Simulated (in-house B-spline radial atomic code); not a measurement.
**Rg⁶²⁺: ionisation energy by several methods**

How far do functionals differ on the ionisation energy of Rg⁶²⁺? Each run solves Rg⁶²⁺ and then the next ion ([Kr] 4d10 4f2).

The numbers are computed with in-house B-spline radial atomic code version 1 (Dirac-Coulomb, several functionals; spherical all-electron atom at the radial basis limit), except any that are marked as measured or tabulated.

**1. What is computed**

```
element       : roentgenium (Z = 111)
charge        : +62
electrons     : 49
configuration : [Kr] 4d10 4f3
nucleus       : Fermi, rms radius 6.052 fm
```

The outer shells:

[Kr] 4d10 4f3
```
[Kr] core
4d [↑↓][↑↓][↑↓][↑↓][↑↓]
4f [↑ ][↑ ][↑ ][  ][  ][  ][  ]
```

The boxes only draw the filling; these runs are spin-restricted and spherical.

The configuration is taken from the isoelectronic series, and need not be the lowest at this charge.

**2. OLYP, a GGA**

Settings, as recorded:

```ini
Z = 111
electrons = 49.0
configuration = [Kr] 4d10 4f3
hamiltonian = dirac
method = optx,lyp
spin_polarised = False
nucleus = fermi
rms_radius = 6.0522139476378785
mass_number = 282
atomic_mass = 282.169343
speed_of_light = 137.035999084
```

The program writes no log. Results of the run, from its result record (rounded, main fields):

```text
{
  "status": "converged",
  "scf [iteration, energy, orbital gradient]": [
    [1, -43073.4954426, 15.0],
    [2, -43236.5706863, 1.93],
    [3, -43242.8671699, 0.756],
    [4, -43243.8585728, 0.298],
    [5, -43244.0317665, 0.0633],
    [6, -43244.0403067, 0.000643],
    [7, -43244.0403073, 1.3e-05],
    [8, -43244.0403073, 1.6e-06],
    [9, -43244.0403073, 3.49e-07]
  ],
  "energy [hartree]": {"total": -43244.0403073, "kinetic": 62171.1513163, "nuclear": -113354.870849, "coulomb": 8493.77607746, "xc": -554.096851761},
  "breit [hartree]": {"gaunt": 83.28734, "retardation": -8.319844, "frequency_dependence": -2.4278},
  "qed [hartree]": {"uehling": -28.97337, "wichmann_kroll": 1.819907},
  "recoil [hartree]": 0.04271405,
  "orbitals [hartree, bohr; first row names the columns]": [
    ["name", "occ", "eps", "<r>", "<r^2>", "<1/r>", "r_max", "density_at_nucleus", "small_component", "breit_shift", "hyperfine_A/g_I (MHz)"],
    ["1s1/2", 2.0, -6986.1398, 0.0099982, 0.00014566, 181.6, 0.0054119, 9926600.0, 0.20105, 37.27, 1316300000.0],
    ["2s1/2", 2.0, -1512.4086, 0.040984, 0.0020692, 48.517, 0.035253, 2104800.0, 0.049547, 5.5894, 254740000.0],
    ["2p1/2", 2.0, -1477.254, 0.031862, 0.0013353, 49.16, 0.023114, 436530.0, 0.050217, 9.0074, 100420000.0],
    ["2p3/2", 4.0, -1098.6488, 0.045056, 0.0024811, 28.453, 0.034941, "-", 0.038144, 4.7754, 3053000.0],
    ["3s1/2", 2.0, -492.89058, 0.10791, 0.013506, 17.15, 0.10115, 526430.0, 0.017595, 1.404, 62775000.0],
    ["3p1/2", 2.0, -475.82515, 0.099745, 0.011782, 17.201, 0.091999, 122920.0, 0.017668, 2.1067, 26059000.0],
    ["3p3/2", 4.0, -383.11833, 0.12255, 0.017501, 11.703, 0.11458, "-", 0.01418, 1.1536, 804600.0],
    ["3d3/2", 4.0, -356.63102, 0.10447, 0.012792, 11.575, 0.086649, "-", 0.01401, 1.0233, 428580.0],
    ["3d5/2", 6.0, -340.49195, 0.11067, 0.014228, 10.744, 0.092184, "-", 0.013277, 0.7772, 150300.0],
    ["4s1/2", 2.0, -216.8798, 0.22291, 0.056281, 7.6991, 0.2189, 169010.0, 0.0075231, 0.45986, 20085000.0],
    ["4p1/2", 2.0, -208.7678, 0.21745, 0.054041, 7.6496, 0.21265, 40155.0, 0.0074653, 0.66451, 8350100.0],
    ["4p3/2", 4.0, -178.98703, 0.25313, 0.0728, 5.7569, 0.25003, "-", 0.0062324, 0.35822, 268620.0],
    ["4d3/2", 4.0, -166.63166, 0.24107, 0.066793, 5.6213, 0.23414, "-", 0.0060246, 0.30693, 139440.0],
    ["4d5/2", 6.0, -161.41987, 0.25, 0.071628, 5.3233, 0.24334, "-", 0.0057712, 0.23176, 49225.0],
    ["4f5/2", 1.2857, -146.59682, 0.22407, 0.056853, 5.1381, 0.19361, "-", 0.005411, 0.16117, 28362.0],
    ["4f7/2", 1.7143, -144.91611, 0.22811, 0.058774, 5.0276, 0.19734, "-", 0.0053079, 0.11661, 14873.0]
  ],
  "sum_r [bohr^k]": {"-1": 1022.028, "1": 7.369963, "2": 1.656784},
  "density_at_nucleus [bohr^-3]": 26653010.0,
  "radius_at_0.001 [bohr]": 0.7373,
  "radius_enclosing [bohr]": {"0.5": 0.1245, "0.9": 0.2978, "0.99": 0.4197},
  "slater [hartree]": {
    "F0(4d3/2,4d3/2)": 3.7225,
    "F2(4d3/2,4d3/2)": 1.8686,
    "F0(4d3/2,4d5/2)": 3.6522,
    "F2(4d3/2,4d5/2)": 1.8361,
    "G2(4d3/2,4d5/2)": 1.8087,
    "G4(4d3/2,4d5/2)": 1.2326,
    "F0(4d3/2,4f5/2)": 3.8258,
    "F2(4d3/2,4f5/2)": 1.8891,
    "G1(4d3/2,4f5/2)": 1.8791,
    "G3(4d3/2,4f5/2)": 1.3159,
    "F0(4d3/2,4f7/2)": 3.7954,
    "F2(4d3/2,4f7/2)": 1.8907,
    "G3(4d3/2,4f7/2)": 1.3144,
    "G5(4d3/2,4f7/2)": 0.971,
    "F0(4d5/2,4d5/2)": 3.5874,
    "F2(4d5/2,4d5/2)": 1.8134,
    "F4(4d5/2,4d5/2)": 1.2346,
    "F0(4d5/2,4f5/2)": 3.7475,
    "F2(4d5/2,4f5/2)": 1.8324,
    "F4(4d5/2,4f5/2)": 1.1783,
    "G1(4d5/2,4f5/2)": 1.7293,
    "G3(4d5/2,4f5/2)": 1.2272,
    "G5(4d5/2,4f5/2)": 0.91207,
    "F0(4d5/2,4f7/2)": 3.7193,
    "F2(4d5/2,4f7/2)": 1.8361,
    "F4(4d5/2,4f7/2)": 1.1867,
    "G1(4d5/2,4f7/2)": 1.7661,
    "G3(4d5/2,4f7/2)": 1.2528,
    "G5(4d5/2,4f7/2)": 0.93104,
    "F0(4f5/2,4f5/2)": 4.033,
    "F2(4f5/2,4f5/2)": 2.1727,
    "F4(4f5/2,4f5/2)": 1.4281,
    "F0(4f5/2,4f7/2)": 3.997,
    "F2(4f5/2,4f7/2)": 2.1592,
    "F4(4f5/2,4f7/2)": 1.4206,
    "G2(4f5/2,4f7/2)": 2.1177,
    "G4(4f5/2,4f7/2)": 1.3945,
    "G6(4f5/2,4f7/2)": 1.0246,
    "F0(4f7/2,4f7/2)": 3.9625,
    "F2(4f7/2,4f7/2)": 2.1475,
    "F4(4f7/2,4f7/2)": 1.4147,
    "F6(4f7/2,4f7/2)": 1.0396
  },
  "ionisation_energy [hartree]": 147.499275
}
```

Wall time 0.99 s (1 thread, shared host).

The run also solves the next ion with the same method; the record keeps the difference, ionisation_energy. radius_at_0.001 is where the density falls to 0.001 electrons per bohr³.

Radial density 4πr²n(r) and radial functions P(r) = rR(r):

```csv
r (bohr),4πr²n,4d5/2,4f7/2
0.000918,63.84,0.0001,0.0000
0.00132,90.76,0.0002,0.0000
0.00189,123.1,0.0005,0.0000
0.00272,158.0,0.0015,0.0000
0.00390,187.0,0.0041,0.0000
0.00560,199.7,0.0111,0.0001
0.00804,190.1,0.0288,0.0005
0.0115,170.4,0.0715,0.0020
0.0166,172.4,0.1719,0.0073
0.0238,207.4,0.3756,0.0251
0.0342,222.1,0.7341,0.0803
0.0491,189.7,1.2014,0.2317
0.0704,201.3,1.4734,0.5803
0.101,207.3,0.9631,1.2085
0.145,121.7,-0.5886,1.9582
0.208,120.4,-2.0984,2.2571
0.299,75.66,-1.9872,1.6299
0.430,9.298,-0.7623,0.6059
0.617,0.1414,-0.1006,0.0895
0.886,0.0001192,-0.0030,0.0034
```

Clear maxima of the radial density (full grid of the record): 0.0056, 0.034, 0.084, 0.21 bohr.

X-ray form factor of the spherical density:

| sinθ/λ (1/Å) | f (electrons) |
| --- | --- |
| 0 | 49.000 |
| 0.1 | 48.878 |
| 0.2 | 48.515 |
| 0.3 | 47.919 |
| 0.4 | 47.104 |
| 0.6 | 44.888 |
| 0.8 | 42.050 |
| 1 | 38.808 |
| 1.4 | 31.986 |
| 1.8 | 25.870 |
| 2.5 | 18.623 |
| 4 | 12.272 |
| 6 | 7.306 |

**3. PBEsol, a GGA**

The settings differ from step 2 so:

```diff
@@ -4,3 +4,3 @@
 hamiltonian = dirac
-method = optx,lyp
+method = pbesol
 spin_polarised = False
```

Result record:

```text
{
  "status": "converged",
  "iterations": 8,
  "energy [hartree]": {"total": -43224.8760729, "kinetic": 62139.0349311, "nuclear": -113318.797055, "coulomb": 8489.59507596, "xc": -534.709025198},
  "breit [hartree]": {"gaunt": 83.24528, "retardation": -8.314916, "frequency_dependence": -2.426668},
  "qed [hartree]": {"uehling": -28.95112, "wichmann_kroll": 1.81901},
  "recoil [hartree]": 0.04270188,
  "orbitals [hartree, bohr; first row names the columns]": [
    ["name", "occ", "eps", "<r>"],
    ["1s1/2", 2.0, -6984.6091, 0.0099996],
    ["2s1/2", 2.0, -1511.4968, 0.040992],
    ["2p1/2", 2.0, -1476.4698, 0.031865],
    ["2p3/2", 4.0, -1097.9376, 0.045063],
    ["3s1/2", 2.0, -492.43717, 0.10794],
    ["3p1/2", 2.0, -475.39178, 0.099775],
    ["3p3/2", 4.0, -382.7469, 0.12259],
    ["3d3/2", 4.0, -356.21051, 0.10452],
    ["3d5/2", 6.0, -340.09342, 0.11072],
    ["4s1/2", 2.0, -216.62057, 0.22302],
    ["4p1/2", 2.0, -208.51931, 0.21755],
    ["4p3/2", 4.0, -178.76831, 0.25334],
    ["4d3/2", 4.0, -166.40433, 0.24128],
    ["4d5/2", 6.0, -161.20292, 0.25024],
    ["4f5/2", 1.2857, -146.38282, 0.22427],
    ["4f7/2", 1.7143, -144.70638, 0.22831]
  ],
  "sum_r [bohr^k]": {"-1": 1021.701, "1": 7.374903, "2": 1.659325},
  "ionisation_energy [hartree]": 147.287923
}
```

Wall time 0.89 s (1 thread, shared host).

**4. RPBE, a GGA**

The settings differ from step 3 so:

```diff
@@ -4,3 +4,3 @@
 hamiltonian = dirac
-method = pbesol
+method = rpbe,pbe
 spin_polarised = False
```

Result record:

```text
{
  "status": "converged",
  "iterations": 8,
  "energy [hartree]": {"total": -43236.8328138, "kinetic": 62171.4030195, "nuclear": -113351.881772, "coulomb": 8490.41238926, "xc": -546.766450147},
  "breit [hartree]": {"gaunt": 83.27722, "retardation": -8.316182, "frequency_dependence": -2.427604},
  "qed [hartree]": {"uehling": -28.98841, "wichmann_kroll": 1.820675},
  "recoil [hartree]": 0.04271525,
  "orbitals [hartree, bohr; first row names the columns]": [
    ["name", "occ", "eps", "<r>"],
    ["1s1/2", 2.0, -6986.8916, 0.0099963],
    ["2s1/2", 2.0, -1511.9643, 0.04098],
    ["2p1/2", 2.0, -1476.7218, 0.031859],
    ["2p3/2", 4.0, -1098.0126, 0.04506],
    ["3s1/2", 2.0, -492.57743, 0.10791],
    ["3p1/2", 2.0, -475.47066, 0.099757],
    ["3p3/2", 4.0, -382.76898, 0.12257],
    ["3d3/2", 4.0, -356.22858, 0.1045],
    ["3d5/2", 6.0, -340.10795, 0.11071],
    ["4s1/2", 2.0, -216.68887, 0.22299],
    ["4p1/2", 2.0, -208.55461, 0.21756],
    ["4p3/2", 4.0, -178.81337, 0.25328],
    ["4d3/2", 4.0, -166.42819, 0.24128],
    ["4d5/2", 6.0, -161.2298, 0.25023],
    ["4f5/2", 1.2857, -146.38505, 0.2243],
    ["4f7/2", 1.7143, -144.70937, 0.22834]
  ],
  "sum_r [bohr^k]": {"-1": 1022.001, "1": 7.374292, "2": 1.65904},
  "ionisation_energy [hartree]": 147.290035
}
```

Run time: 0.9 s. Hardware: 1 thread, shared host.

**5. Results**

| method | rung | total energy (hartree) | ΔSCF (eV) | −ε highest (eV) |
| --- | --- | --- | --- | --- |
| OLYP | GGA | -43244.0403 | 4013.66 | 3943.37 (4f7/2) |
| PBEsol | GGA | -43224.8761 | 4007.91 | 3937.66 (4f7/2) |
| RPBE | GGA | -43236.8328 | 4007.97 | 3937.74 (4f7/2) |

**Reading.** For the ionisation energy the methods span 5.75 eV, from PBEsol (4007.91 eV) to OLYP (4013.66 eV), which is 0.14 % of the mean. No tabulated value is at hand. Relativistic terms that a run leaves out are large in so heavy an atom.

Members of this set that are not shown: 1 used exact exchange with fractional occupations of an open shell, which is unsound here.

What each method cost (CPU seconds, one thread, shared host; runs marked * also made radial tables):

| method | CPU time |
| --- | --- |
| PBEsol | 0.89 s |
| RPBE | 0.9 s |
| OLYP* | 0.99 s |
